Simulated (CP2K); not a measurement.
# GaH2S2F (SMILES [F][Ga]([SH])[SH]) at GFN1-xTB

What is the energy difference between two shapes of GaH2S2F at GFN1-xTB? 

Program for the calculation: CP2K 2026.2.

3 further runs of the same task are left out: 1 that didn't finish, 2 set aside as unsound or not needed.

### Step 1. Starting point

The species is GaH2S2F (6 atoms), meant as a singlet with charge 0. SMILES: `[F][Ga]([SH])[SH]`. Geometry: a GFN2-xTB relaxation, a rough one for these elements and not checked as a minimum. This is one conformer, not always the lowest.

Bond lengths: F1–Ga2 1.772 Å, Ga2–S3 2.239 Å, Ga2–S4 2.230 Å, S3–H5 1.328 Å, S4–H6 1.333 Å. Angles: F1–Ga2–S3 111.5°, F1–Ga2–S4 118.4°, S3–Ga2–S4 130.1°, Ga2–S3–H5 90.6°, Ga2–S4–H6 90.7°.

### Step 2. Energy and forces at GFN1-xTB

Input file molecule.inp:

```
&FORCE_EVAL
   METHOD QS
   &DFT
      ! Quickstep
      &QS
         METHOD XTB
         EPS_DEFAULT 1.0E-10
         &XTB
            GFN_TYPE TBLITE
            &TBLITE
               METHOD GFN1
            &END TBLITE
            CHECK_ATOMIC_CHARGES F
         &END XTB
      &END QS
      &POISSON
         PERIODIC NONE
         POISSON_SOLVER ANALYTIC
      &END POISSON
      ! SCF settings
      &SCF
         SCF_GUESS ATOMIC
         EPS_SCF 1.0E-06
         MAX_SCF 150
         ADDED_MOS 4
         &DIAGONALIZATION
            ALGORITHM STANDARD
         &END DIAGONALIZATION
         &MIXING
            METHOD DIRECT_P_MIXING
            ALPHA 0.4
         &END MIXING
         &SMEAR ON
            METHOD FERMI_DIRAC
            ELECTRONIC_TEMPERATURE [K] 300
         &END SMEAR
      &END SCF
      ! extra output
      &PRINT
         &MOMENTS
            PERIODIC F
            REFERENCE COM
            MAX_MOMENT 1
         &END MOMENTS
         &MO ON
            ENERGIES T
            OCCUPATION_NUMBERS T
            NDIGITS 6
            &EACH
               QS_SCF 0
            &END EACH
            ADD_LAST NUMERIC
         &END MO
         &HIRSHFELD OFF
         &END HIRSHFELD
      &END PRINT
   &END DFT
   ! structure
   &SUBSYS
      ! vacuum box
      &CELL
         ABC 14.2 13.8 11.7
         PERIODIC NONE
      &END CELL
      &COORD
         UNIT bohr
         F     -1.0504799    -3.6372504     1.2350494
         Ga    -0.5161976    -0.5230951     0.1284825
         S      3.5606409     0.5596046     0.4470525
         S     -3.8048124     1.6768674    -1.3246602
         H      4.1188849    -1.7121864     1.3548391
         H     -2.3080359     3.6360598    -1.8407633
      &END COORD
      &TOPOLOGY
         &CENTER_COORDINATES
         &END CENTER_COORDINATES
      &END TOPOLOGY
   &END SUBSYS
   ! extra output
   &PRINT
      &FORCES ON
      &END FORCES
   &END PRINT
&END FORCE_EVAL
&GLOBAL
   PROJECT_NAME molecule
   RUN_TYPE ENERGY_FORCE
   PRINT_LEVEL MEDIUM
&END GLOBAL
```

Command:

```sh
$ OMP_NUM_THREADS=1 cp2k.psmp -i molecule.inp -o molecule.out
```

Output:

```text
CP2K| version string:                                       CP2K version 2026.2
[...]
 GLOBAL| Method name                                                        CP2K
[...]
 GLOBAL| Run type                                                   ENERGY_FORCE
[...]
                             - Atoms:                                          6
[...]
                             - Spherical basis functions:                     35
[...]
 Number of electrons:                                                         24
[...]
  *** SCF run converged in    14 steps ***
[...]
  Fermi energy:                                                -0.28058088050720
[...]
 TB_DIPOLE| Moment [Debye]          1.18521375       2.48980415      -0.78758381
 TB_DIPOLE| Derivative [a.u.]       0.00000000       0.00000000       0.00000000
[...]
 ENERGY| Total FORCE_EVAL ( QS ) energy [hartree]            -15.068875768948159
 FORCES| Atomic forces [hartree/bohr]
 FORCES|   Atom     x               y               z               |f|
 FORCES|      1  7.58495607E-04  1.08519346E-02 -4.09002917E-03   1.16218819E-02
 FORCES|      2  2.93620190E-03  2.56423205E-03 -4.60565811E-04   3.92539023E-03
 FORCES|      3 -1.84404196E-02 -8.50999151E-03 -2.90640810E-04   2.03114131E-02
 FORCES|      4  1.58694622E-02 -6.12631525E-03  5.23497679E-03   1.77982176E-02
 FORCES|      5  2.08776361E-03  2.99927254E-03 -5.75902599E-04   3.69946705E-03
 FORCES|      6 -3.21150368E-03 -1.77913242E-03  1.82161607E-04   3.67590137E-03
 FORCES| Sum     1.43114687E-17  1.47451495E-17 -5.69206141E-18
 FORCES| Total atomic force                                       2.13222216E-17
[...]
```

Run time: 1.3 s. Hardware: 1 thread of Intel Xeon Platinum 8488C (Sapphire Rapids), shared host; peak memory 0.19 GiB.

### Step 3. The distorted shape at the same level

Input file gas.inp:

```
&GLOBAL
   PROJECT_NAME gas
   RUN_TYPE ENERGY_FORCE
   PRINT_LEVEL MEDIUM
&END GLOBAL

&FORCE_EVAL
   METHOD QS
   &DFT
      # Quickstep
      &QS
         METHOD XTB
         EPS_DEFAULT 1.0E-10
         &XTB
            GFN_TYPE TBLITE
            &TBLITE
               METHOD GFN1
            &END TBLITE
            CHECK_ATOMIC_CHARGES F
         &END XTB
      &END QS
      &POISSON
         PERIODIC NONE
         POISSON_SOLVER ANALYTIC
      &END POISSON
      # SCF settings
      &SCF
         SCF_GUESS ATOMIC
         EPS_SCF 1.0E-06
         MAX_SCF 150
         ADDED_MOS 4
         &DIAGONALIZATION
            ALGORITHM STANDARD
         &END DIAGONALIZATION
         &MIXING
            METHOD DIRECT_P_MIXING
            ALPHA 0.4
         &END MIXING
         &SMEAR ON
            METHOD FERMI_DIRAC
            ELECTRONIC_TEMPERATURE [K] 300
         &END SMEAR
      &END SCF
      &PRINT
         &MOMENTS
            PERIODIC F
            REFERENCE COM
            MAX_MOMENT 1
         &END MOMENTS
         &MO ON
            ENERGIES T
            OCCUPATION_NUMBERS T
            NDIGITS 6
            &EACH
               QS_SCF 0
            &END EACH
            ADD_LAST NUMERIC
         &END MO
         &HIRSHFELD OFF
         &END HIRSHFELD
      &END PRINT
   &END DFT
   # structure
   &SUBSYS
      # vacuum box
      &CELL
         ABC 14.2 13.9 11.8
         PERIODIC NONE
      &END CELL
      &COORD
         UNIT bohr
         F     -1.0394835    -3.7836569     1.1523701
         Ga    -0.3788410    -0.4986534     0.4068561
         S      3.5774330     0.6078058     0.5747413
         S     -3.8154270     1.7755092    -1.2501389
         H      4.0699693    -1.7177913     1.4061301
         H     -2.2013722     3.5762519    -1.9180871
      &END COORD
      &TOPOLOGY
         &CENTER_COORDINATES
         &END CENTER_COORDINATES
      &END TOPOLOGY
   &END SUBSYS
   # extra output
   &PRINT
      &FORCES ON
      &END FORCES
   &END PRINT
&END FORCE_EVAL
```

Command:

```sh
$ OMP_NUM_THREADS=1 cp2k.psmp -i gas.inp > gas.out 2>&1
```

Output:

```text
CP2K| version string:                                       CP2K version 2026.2
[...]
 GLOBAL| Method name                                                        CP2K
[...]
 GLOBAL| Run type                                                   ENERGY_FORCE
[...]
                             - Atoms:                                          6
[...]
                             - Spherical basis functions:                     35
[...]
 Number of electrons:                                                         24
[...]
  *** SCF run converged in    15 steps ***
[...]
  Fermi energy:                                                -0.29640816014546
[...]
 TB_DIPOLE| Moment [Debye]          1.81282796       2.48490391      -0.37205777
 TB_DIPOLE| Derivative [a.u.]       0.00000000       0.00000000       0.00000000
[...]
 ENERGY| Total FORCE_EVAL ( QS ) energy [hartree]            -15.061333072589751
 FORCES| Atomic forces [hartree/bohr]
 FORCES|   Atom     x               y               z               |f|
 FORCES|      1  4.72809781E-03  1.93461388E-02 -3.16802988E-03   2.01659220E-02
 FORCES|      2 -3.33929610E-02  1.88229565E-03 -1.27249291E-02   3.57848669E-02
 FORCES|      3 -3.76576102E-03 -8.95553319E-03  3.20048942E-03   1.02286687E-02
 FORCES|      4  3.00536112E-02 -1.91081911E-02  1.45093077E-02   3.84559817E-02
 FORCES|      5  3.95787899E-03  5.16368977E-03 -1.19261876E-03   6.61444160E-03
 FORCES|      6 -1.58086601E-03  1.67160011E-03 -6.24219369E-04   2.38391151E-03
 FORCES| Sum     9.06393016E-17 -5.98479599E-17 -3.06829215E-17
 FORCES| Total atomic force                                       1.12865863E-16
[...]
```

It took 1.2 s on 1 thread of Intel Xeon Platinum 8488C (Sapphire Rapids), shared host; peak memory 0.19 GiB.

### Step 4. What came out

At GFN1-xTB:

```
                                                  quantity         value
                                 first shape: total energy  -15.06888 Eh
    first shape: dipole moment (from atomic charges alone)        2.87 D
                                  first shape: HOMO energy     -11.65 eV
                                  first shape: LUMO energy      -6.74 eV
                                first shape: HOMO–LUMO gap       4.91 eV
                     first shape: largest force on an atom    1.044 eV/Å
                             distorted shape: total energy  -15.06133 Eh
distorted shape: dipole moment (from atomic charges alone)        3.10 D
                              distorted shape: HOMO energy     -11.48 eV
                              distorted shape: LUMO energy      -7.17 eV
                            distorted shape: HOMO–LUMO gap       4.31 eV
                 distorted shape: largest force on an atom    1.977 eV/Å
                    energy change with the atoms displaced      0.205 eV
```

**Reading.** With the atoms displaced the energy rises by 0.21 eV (4.7 kcal/mol). The first shape isn't relaxed at this level, so the change isn't measured from a minimum. The largest force (first shape) is 1.04 eV/Å: the shape isn't a stationary point for this species at this level. The dipole (first shape) comes from point charges on the atoms alone, without atomic dipoles, so it is partial. The dipole (distorted shape) comes from point charges on the atoms alone, without atomic dipoles, so it is partial.
